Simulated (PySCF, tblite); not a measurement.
# C3H6O3S: deprotonation, NMR shifts, electronic excitations, part 3 of 4

tblite 0.8.0 and PySCF 2.14.0. Atoms count from 0. Earlier steps stand in the parts before.

### 18 Harmonic vibrations with GFN2-xTB

Job settings and geometry (Å):

```
{"job": {"kind": "ir", "xc": "GFN2-xTB", "basis": "xTB"}, "charge": -1, "multiplicity": 1}
O      2.278339    -0.790893    -0.540780
S      1.234281    -0.477541     0.424061
O      1.728684    -0.278842     1.778390
C      0.337004     1.027189    -0.159748
C     -1.080015     0.493931    -0.235770
C     -0.981871    -1.012220    -0.537462
O      0.031925    -1.490151     0.404969
H      0.545828     1.793577     0.582002
H      0.767094     1.273115    -1.125361
H     -1.569606     0.632718     0.735033
H     -1.677279     0.998689    -1.000278
H     -0.495036    -1.086093    -1.546255
```

What it wrote:

```text
mode    cm-1     km/mol
  1      91.2      5.64
  2     230.0      8.16
  3     295.9      7.39
  4     360.3     14.35
  5     377.9     80.20
  6     434.4     41.58
  7     514.1     34.34
  8     537.0     43.66
  9     584.7      4.09
 10     727.3    130.32
 11     823.9     25.68
 12     831.4    222.20
 13     912.9      1.49
 14     931.0     15.59
 15     994.7     42.89
 16     995.9     36.38
 17    1063.7    259.45
 18    1092.7    224.65
 19    1169.5    231.84
 20    1177.8    331.22
 21    1199.2     22.17
 22    1257.7     18.18
 23    1329.4     10.76
 24    1430.1      0.36
 25    1483.7      5.15
 26    2603.4    368.06
 27    2912.1    101.49
 28    2946.0    114.74
 29    2979.1     77.57
 30    3020.6     52.60
ZPE 211.187  H(298)-E 231.062  G(298)-E 130.947 kJ/mol  S 335.79 J/(mol K)
```

Which atoms move in the most intense modes:

| cm⁻¹ | km/mol | atoms |
| --- | --- | --- |
| 727 | 130.3 | S1 32 %, O6 18 %, C3 13 % |
| 831 | 222.2 | O6 43 %, C5 29 %, S1 13 % |
| 1064 | 259.4 | O0 21 %, O2 17 %, S1 17 %, C3 12 % |
| 1093 | 224.7 | C3 16 %, S1 14 %, O2 14 %, H7 13 % |
| 1170 | 231.8 | S1 25 %, H11 21 %, O2 18 %, O0 12 % |
| 1178 | 331.2 | H11 23 %, S1 20 %, O0 14 % |
| 2603 | 368.1 | H11 93 % |
| 2946 | 114.7 | H10 87 % |

### 19 Optimising the geometry at PBE0-D3(BJ)/def2-SVP

This step treats C₃H₅O₃S−, `O=S1(=O)CC[CH-]O1`.

The job, as its differences from that of step 18:

```diff
@@ -1,2 +1,2 @@
-{"job": {"kind": "ir", "xc": "GFN2-xTB", "basis": "xTB"}, "charge": -1, "multiplicity": 1}
+{"job": {"xc": "PBE0", "basis": "def2-SVP", "d3": "d3bj", "grid": 1, "kind": "geom"}, "charge": -1, "multiplicity": 1}
 O      2.278339    -0.790893    -0.540780
```

What it wrote:

```text
step   0  E = -740.19026554  max force = 0.029184
step   1  E = -740.19572083  max force = 0.008576
step   2  E = -740.19604291  max force = 0.003263
step   3  E = -740.19609620  max force = 0.001954
step   4  E = -740.19603256  max force = 0.002272
step   5  E = -740.19612831  max force = 0.000886
step   6  E = -740.19613139  max force = 0.000143
optimisation converged
```

Run time: 75 s. Hardware: 1 thread of Arm Neoverse N1, shared host; peak memory 0.57 GiB.

Relaxation path: (the energy doesn't fall at every step)

| step | energy from step 0 (eV) | largest force component (eV/Å) |
| --- | --- | --- |
| 0 | 0.0000 | 1.5007 |
| 1 | -0.1484 | 0.4410 |
| 2 | -0.1572 | 0.1678 |
| 3 | -0.1587 | 0.1005 |
| 4 | -0.1569 | 0.1168 |
| 5 | -0.1595 | 0.0456 |
| 6 | -0.1596 | 0.0074 |

Close pairs (by a distance rule), those that changed most:

| bond | before (Å) | after (Å) | change (Å) |
| --- | --- | --- | --- |
| S1–O6 | 1.572 | 1.613 | +0.041 |
| C5–O6 | 1.464 | 1.492 | +0.027 |
| C3–C4 | 1.516 | 1.539 | +0.023 |
| S1–C3 | 1.847 | 1.825 | -0.022 |
| C3–H7 | 1.087 | 1.102 | +0.015 |
| C4–C5 | 1.539 | 1.525 | -0.014 |
| C3–H8 | 1.085 | 1.098 | +0.013 |
| C4–H9 | 1.096 | 1.109 | +0.012 |

The final coordinates are the input of the step that follows.

| at the end point | value |
| --- | --- |
| point group (found at 0.08 Å tolerance) | C1 |
| rotational constants (GHz, main isotopes) | 4.069, 2.137, 2.026 |

### 20 Single point (C3H5O3S−, O=S1(=O)CC[CH-]O1): PBE0-D3(BJ)/ma-def2-SVP

Geometry: PBE0-D3(BJ)/def2-SVP.

Job settings and geometry (Å):

```
{"job": {"kind": "sp", "xc": "PBE0", "basis": "ma-def2-SVP", "d3": "d3bj", "grid": 2}, "charge": -1, "multiplicity": 1}
O      2.168560    -1.068907    -0.427225
S      1.174600    -0.565306     0.528022
O      1.604860    -0.414199     1.921910
C      0.457830     0.973071    -0.141676
C     -1.022781     0.603197    -0.339623
C     -1.124842    -0.900279    -0.572699
O     -0.194360    -1.417436     0.472375
H      0.697614     1.763487     0.587723
H      0.984597     1.155364    -1.088052
H     -1.579513     0.909233     0.568840
H     -1.451875     1.160793    -1.190011
H     -0.601049    -1.105670    -1.539408
```

What it wrote:

```text
coarse grid: 11240 points
cycle   1  E = -739.8638308204  dE =  1.551e+00  |g| = 1.145e+00  |ddm| = 4.432e+00
cycle   2  E = -739.3495759958  dE =  5.143e-01  |g| = 2.006e+00  |ddm| = 5.693e+00
cycle   3  E = -740.1254706412  dE = -7.759e-01  |g| = 1.604e-01  |ddm| = 4.045e+00
cycle   4  E = -740.1304778593  dE = -5.007e-03  |g| = 8.268e-02  |ddm| = 3.809e-01
cycle   5  E = -740.1319217837  dE = -1.444e-03  |g| = 2.814e-02  |ddm| = 1.293e-01
cycle   6  E = -740.1320785204  dE = -1.567e-04  |g| = 7.355e-03  |ddm| = 5.147e-02
cycle   7  E = -740.1320893290  dE = -1.081e-05  |g| = 1.757e-03  |ddm| = 1.472e-02
cycle   8  E = -740.1320900034  dE = -6.744e-07  |g| = 6.064e-04  |ddm| = 5.787e-03
final grid: 105856 points
cycle   9  E = -740.2342505274  dE = -1.400e-05  |g| = 1.140e-02  |ddm| = 7.297e-02
cycle  10  E = -740.2342068799  dE =  4.365e-05  |g| = 1.817e-02  |ddm| = 4.244e-02
cycle  11  E = -740.2342790394  dE = -7.216e-05  |g| = 1.198e-03  |ddm| = 2.764e-02
cycle  12  E = -740.2342793211  dE = -2.817e-07  |g| = 2.998e-04  |ddm| = 2.325e-03
cycle  13  E = -740.2342793411  dE = -1.997e-08  |g| = 9.649e-05  |ddm| = 8.219e-04
cycle  14  E = -740.2342793430  dE = -1.934e-09  |g| = 4.123e-05  |ddm| = 2.066e-04
converged SCF energy = -740.2342793430
```

Wall time 13 s (1 thread of Arm Neoverse N1, shared host); peak memory 0.6 GiB.

### 21 Single point (C₃H₅O₃S−, O=S1(=O)CC[CH-]O1): PBE0-D3(BJ)/ma-def2-SVP in ethanol

Geometry: PBE0-D3(BJ)/def2-SVP.

The job, as its differences from that of step 20:

```diff
@@ -1,2 +1,2 @@
-{"job": {"kind": "sp", "xc": "PBE0", "basis": "ma-def2-SVP", "d3": "d3bj", "grid": 2}, "charge": -1, "multiplicity": 1}
+{"job": {"kind": "sp", "xc": "PBE0", "basis": "ma-def2-SVP", "d3": "d3bj", "grid": 2, "solvent": "ethanol"}, "charge": -1, "multiplicity": 1}
 O      2.168560    -1.068907    -0.427225
```

What it wrote:

```text
final grid: 105856 points
cycle   1  E = -740.3272444450  dE = -3.713e-03  |g| = 5.835e-02  |ddm| = 1.073e+00
cycle   2  E = -740.3263580391  dE =  8.864e-04  |g| = 8.961e-02  |ddm| = 2.591e-01
cycle   3  E = -740.3281895230  dE = -1.831e-03  |g| = 8.225e-03  |ddm| = 1.127e-01
cycle   4  E = -740.3282014833  dE = -1.196e-05  |g| = 4.296e-03  |ddm| = 1.854e-02
cycle   5  E = -740.3282055623  dE = -4.079e-06  |g| = 1.364e-03  |ddm| = 9.653e-03
cycle   6  E = -740.3282059929  dE = -4.306e-07  |g| = 6.179e-04  |ddm| = 4.403e-03
cycle   7  E = -740.3282060838  dE = -9.083e-08  |g| = 1.490e-04  |ddm| = 1.721e-03
cycle   8  E = -740.3282060896  dE = -5.792e-09  |g| = 4.410e-05  |ddm| = 3.513e-04
converged SCF energy = -740.3282060896
```

It took 13 s on 1 thread of Arm Neoverse N1, shared host; peak memory 0.66 GiB.

### 22 Deprotonation: PBE0-D3(BJ)/ma-def2-SVP

This step combines the energies above: geometries from PBE0-D3(BJ)/def2-SVP, zero-point and thermal terms from GFN2-xTB.

Job settings and geometry (Å):

```
{"job": {"kind": "ac", "geom": {"xc": "PBE0", "basis": "def2-SVP", "d3": "d3bj", "grid": 1}, "level": {"xc": "PBE0", "basis": "ma-def2-SVP", "d3": "d3bj", "solvents": ["ethanol"]}}, "charge": 0, "multiplicity": 1}
O      2.530094    -0.368152    -0.762423
S      1.466542    -0.353904     0.213348
O      1.724077    -0.564388     1.624031
C      0.358797     1.076715     0.037177
C     -0.974055     0.483206    -0.403404
C     -0.945340    -0.978561     0.043441
O      0.351855    -1.453511    -0.282238
H      0.332283     1.546367     1.029015
H      0.820072     1.756323    -0.689868
H     -1.829701     1.026883     0.021281
H     -1.053939     0.519415    -1.499653
H     -1.126899    -1.081862     1.128063
H     -1.663733    -1.605542    -0.499852
```

Output (the driver's rows laid out field by field):

```text
deprotonation site by site, PBE0-D3(BJ)/ma-def2-SVP // PBE0-D3(BJ)/def2-SVP

row 1
  formula                 C3H5O3S
  charge                  -1
  multiplicity            1
  smiles                  C=CCO[S@@](=O)[O-]
  kept                    no
  pieces                  1
  point_group             C1
  atom                    4
  element                 C
  bonds                   0 1; 1 2; 1 6; 3 4; 3 7; 3 8; 4 5; 4 9; 5 6; 5 10; 5 11
  electronic              1430.18
  enthalpy                1397.21
  free_energy             1352.75
  solution                ethanol 1163.96
  share_gas               1.0
  share_solution          ethanol 1.0

row 2
  formula                 C3H5O3S
  charge                  -1
  multiplicity            1
  smiles                  O=[S@]1([O-])=CCCO1
  kept                    yes
  pieces                  1
  point_group             C1
  atom                    3
  element                 C
  electronic              1546.42
  enthalpy                1514.87
  free_energy             1482.54
  solution                ethanol 1287.57
  share_gas               1.827e-23
  share_solution          ethanol 2.21e-22

row 3
  formula                 C3H5O3S
  charge                  -1
  multiplicity            1
  smiles                  O=S1(=O)CC[CH-]O1
  kept                    yes
  pieces                  1
  point_group             C1
  atom                    5
  element                 C
  electronic              1636.37
  enthalpy                1602.18
  free_energy             1569.97
  solution                ethanol 1370.63
  share_gas               8.804e-39
  share_solution          ethanol 6.208e-37
```

Run time: 13 min. Hardware: 1 thread of Arm Neoverse N1, shared host; peak memory 0.66 GiB.

Energy needed to remove a proton (kJ/mol, gas phase, 298 K for the thermal columns):

| site | product | electronic | enthalpy | free energy |
| --- | --- | --- | --- | --- |
| C4 | C=CCO[S@@](=O)[O-] (rearranged) | 1430.2 | 1397.2 | 1352.8 |
| C3 | O=[S@]1([O-])=CCCO1 | 1546.4 | 1514.9 | 1482.5 |
| C5 | O=S1(=O)CC[CH-]O1 | 1636.4 | 1602.2 | 1570.0 |

Free energies in a continuum (kJ/mol, same sign; the bare proton is left unsolvated, so these are no solution acidities or basicities): ethanol: C4 1164.0, C3 1287.6, C5 1370.6.

### 23 NMR shifts: GIAO PBE0/pcSseg-1

The job, as its differences from that of step 22:

```diff
@@ -1,2 +1,2 @@
-{"job": {"kind": "ac", "geom": {"xc": "PBE0", "basis": "def2-SVP", "d3": "d3bj", "grid": 1}, "level": {"xc": "PBE0", "basis": "ma-def2-SVP", "d3": "d3bj", "solvents": ["ethanol"]}}, "charge": 0, "multiplicity": 1}
+{"job": {"kind": "nmr", "xc": "PBE0", "basis": "pcSseg-1", "pop": false}, "charge": 0, "multiplicity": 1}
 O      2.530094    -0.368152    -0.762423
```

With the program's defaults for keys left out, this is: GIAO PBE0/pcSseg-1 NMR shielding, non-relativistic, gas phase.

What it wrote:

```text
coarse grid: 11864 points
cycle   1  E = -740.8284323240  dE =  1.771e+00  |g| = 1.187e+00  |ddm| = 3.521e+00
cycle   2  E = -740.2586431399  dE =  5.698e-01  |g| = 2.142e+00  |ddm| = 2.429e+00
cycle   3  E = -741.0729150428  dE = -8.143e-01  |g| = 2.093e-01  |ddm| = 1.701e+00
cycle   4  E = -741.0802744117  dE = -7.359e-03  |g| = 1.020e-01  |ddm| = 2.191e-01
cycle   5  E = -741.0819766600  dE = -1.702e-03  |g| = 2.763e-02  |ddm| = 7.386e-02
cycle   6  E = -741.0821350987  dE = -1.584e-04  |g| = 5.911e-03  |ddm| = 2.434e-02
cycle   7  E = -741.0821420499  dE = -6.951e-06  |g| = 1.551e-03  |ddm| = 5.627e-03
final grid: 111232 points
cycle   8  E = -741.1575509636  dE = -1.628e-05  |g| = 1.364e-02  |ddm| = 2.520e-02
cycle   9  E = -741.1575045028  dE =  4.646e-05  |g| = 2.051e-02  |ddm| = 2.508e-02
cycle  10  E = -741.1575864429  dE = -8.194e-05  |g| = 2.324e-03  |ddm| = 1.580e-02
cycle  11  E = -741.1575874263  dE = -9.834e-07  |g| = 4.645e-04  |ddm| = 1.934e-03
cycle  12  E = -741.1575874593  dE = -3.308e-08  |g| = 2.114e-04  |ddm| = 4.588e-04
cycle  13  E = -741.1575874675  dE = -8.160e-09  |g| = 4.186e-05  |ddm| = 1.690e-04
cycle  14  E = -741.1575874678  dE = -2.840e-10  |g| = 1.798e-05  |ddm| = 3.848e-05
converged SCF energy = -741.1575874678

GIAO shielding tensors (ppm)
atom      isotropic    diamagn.    paramagn.     s11        s22        s33       span
  0 O       79.000     396.611    -317.610     50.263     56.009    130.728     80.465
  1 S      135.957    1050.754    -914.797      7.608    124.443    275.820    268.212
  2 O       67.790     398.708    -330.918     28.389     51.612    123.370     94.981
  3 C      131.933     256.333    -124.400    100.701    119.476    175.623     74.921
  4 C      156.237     249.155     -92.917    133.014    161.153    174.545     41.532
  5 C      119.012     247.713    -128.702     87.604    106.735    162.695     75.091
  6 O      124.115     402.694    -278.579     -7.575    120.197    259.724    267.299
  7 H       28.489      30.749      -2.259     24.705     27.602     33.161      8.457
  8 H       28.359      30.216      -1.857     25.020     26.909     33.147      8.127
  9 H       29.269      29.778      -0.509     24.908     26.325     36.575     11.667
 10 H       28.949      30.528      -1.579     24.408     26.843     35.596     11.188
 11 H       27.391      30.352      -2.961     23.159     25.831     33.183     10.024
 12 H       27.137      28.973      -1.836     23.250     25.392     32.768      9.518
```

Run time: 26 s. Hardware: 1 thread of Arm Neoverse N1, shared host; peak memory 0.77 GiB.

The references, computed at this level on geometries of the same kind, shield at (ppm): ¹H TMS 31.27, ¹³C TMS 184.4, ¹⁷O H2O 334.6, ³³S CS2 496. Their shielding less the atom's gives the shift. The references are single molecules in the gas phase, so shifts against H2O, NH3, PH3, H3PO4 or CFCl3 are not on the usual liquid scales and can be off by tens of ppm. Atoms listed in one row are averaged.

| atoms | environment | σ (ppm) | δ (ppm) | δ scaled to CDCl3 |
| --- | --- | --- | --- | --- |
| C5 | sp3 CH2 bonded to O | 119.0 | 65.4 | 63.0 |
| C3 | sp3 CH2 bonded to S | 131.9 | 52.5 | 46.9 |
| C4 | sp3 CH2 in a ring | 156.2 | 28.2 | 26.8 |
| H11, H12 | hydrogen on an sp3 CH2 bonded to O | 27.26 | 4.00 | 4.01 |
| H7, H8 | hydrogen on an sp3 CH2 bonded to S | 28.42 | 2.84 | 2.91 |
| H9, H10 | hydrogen on an sp3 CH2 in a ring | 29.11 | 2.16 | 2.26 |
| O0, O2 | S=O oxygen | 73.4 | 261.2 | – |
| O6 | oxygen bonded to C, S, in a 5-membered ring | 124.1 | 210.4 | – |
| S1 | sulfonyl sulfur | 136 | 360 | – |

The scaled column applies a straight-line fit of computed shieldings to shifts measured in CDCl3, with any fitted terms for Cl, Br or S neighbours (root-mean-square error 0.21 ppm for H, 2.0 ppm for C).

Ring of atoms S1, C3, C4, C5, O6: NICS(0) -6.9, NICS(1) -3.3, NICS(1)zz -3.6 ppm (means of both faces).

### 24 Electronic excitations: TDDFT PBE0/def2-SVPD

The job, as its differences from that of step 23:

```diff
@@ -1,2 +1,2 @@
-{"job": {"kind": "nmr", "xc": "PBE0", "basis": "pcSseg-1", "pop": false}, "charge": 0, "multiplicity": 1}
+{"job": {"kind": "uv", "xc": "PBE0", "basis": "def2-SVPD", "nstates": 6, "ntriplets": 0}, "charge": 0, "multiplicity": 1}
 O      2.530094    -0.368152    -0.762423
```

With the program's defaults for keys left out, this is: TDDFT PBE0/def2-SVPD, vertical, gas phase, core orbitals frozen in the response.

What it wrote:

```text
coarse grid: 11864 points
cycle   1  E = -740.5242046678  dE =  1.706e+00  |g| = 1.119e+00  |ddm| = 4.946e+00
cycle   2  E = -739.9568778029  dE =  5.673e-01  |g| = 2.069e+00  |ddm| = 3.467e+00
cycle   3  E = -740.7556764807  dE = -7.988e-01  |g| = 1.999e-01  |ddm| = 2.418e+00
cycle   4  E = -740.7626117760  dE = -6.935e-03  |g| = 9.757e-02  |ddm| = 3.076e-01
cycle   5  E = -740.7642739885  dE = -1.662e-03  |g| = 2.753e-02  |ddm| = 1.079e-01
cycle   6  E = -740.7644413350  dE = -1.673e-04  |g| = 4.844e-03  |ddm| = 3.858e-02
cycle   7  E = -740.7644460754  dE = -4.740e-06  |g| = 1.485e-03  |ddm| = 8.736e-03
final grid: 111232 points
cycle   8  E = -740.8652281991  dE = -2.077e-05  |g| = 1.229e-02  |ddm| = 9.630e-02
cycle   9  E = -740.8651856092  dE =  4.259e-05  |g| = 1.889e-02  |ddm| = 3.569e-02
cycle  10  E = -740.8652595828  dE = -7.397e-05  |g| = 2.321e-03  |ddm| = 2.248e-02
cycle  11  E = -740.8652606414  dE = -1.059e-06  |g| = 4.659e-04  |ddm| = 2.873e-03
cycle  12  E = -740.8652606771  dE = -3.565e-08  |g| = 2.048e-04  |ddm| = 6.989e-04
cycle  13  E = -740.8652606853  dE = -8.255e-09  |g| = 3.663e-05  |ddm| = 2.526e-04
cycle  14  E = -740.8652606856  dE = -2.240e-10  |g| = 1.859e-05  |ddm| = 6.561e-05
converged SCF energy = -740.8652606856

Static polarisability (au): isotropic 62.722, principal 57.601 60.027 70.537

Singlet excitations
state   eV       nm        f      main configurations
  1   7.7390    160.2   0.00657   H->L 0.82
  2   7.9402    156.1   0.00932   H->L+1 0.84
  3   8.0945    153.2   0.00752   H-1->L 0.57, H-1->L+4 0.11, H-1->L+3 0.09
  4   8.2840    149.7   0.02034   H-1->L+1 0.66, H-1->L 0.09
  5   8.3023    149.3   0.00727   H->L+3 0.24, H-2->L 0.22, H-1->L 0.17
  6   8.4237    147.2   0.04005   H->L+2 0.45, H-2->L 0.13, H-1->L+1 0.10
```

Run time: 48 s. Hardware: 1 thread of Arm Neoverse N1, shared host; peak memory 0.86 GiB.

Frontier orbitals and where they lie:

| orbital | eV | atoms |
| --- | --- | --- |
| HOMO−3 | -10.11 | O2 30 %, O6 24 %, O0 11 % |
| HOMO−2 | -9.39 | O0 54 %, C3 10 %, O2 10 % |
| HOMO−1 | -9.17 | O2 50 %, O0 14 %, C3 12 % |
| HOMO | -8.74 | O6 33 %, O2 29 %, O0 23 % |
| LUMO | 0.16 | C4 16 %, S1 15 %, H9 10 % |
| LUMO+1 | 0.53 | S1 32 %, O0 9 %, O2 9 % |
| LUMO+2 | 0.82 | S1 24 %, H11 12 %, H10 11 % |

With each of the 6 states as a Gaussian band of 0.4 eV half-width at 1/e, the curve within the window shown has maxima at 149 nm (ε 3,000) L/(mol cm). Beyond the last state computed it falls off for lack of states. The curve at chosen wavelengths:

```csv
nm,ε (L/mol/cm)
142,1301
143,1657
144,2019
146,2648
147,2865
148,2995
149,3034
151,2864
152,2685
153,2468
154,2231
156,1751
157,1528
158,1321
159,1134
161,816
162,684
163,567
164,466
166,303
167,239
168,187
169,144
171,81
172,60
173,43
```

Further results of this job:

| property | computed |
| --- | --- |
| dipole moment (D) | 5.75 |
| polarisability (Å³) | 9.29 |
| HOMO–LUMO gap (eV) | 8.89 |
| −ε(HOMO) (eV) | 8.74 |

(Part 3 of 4 ends here.)
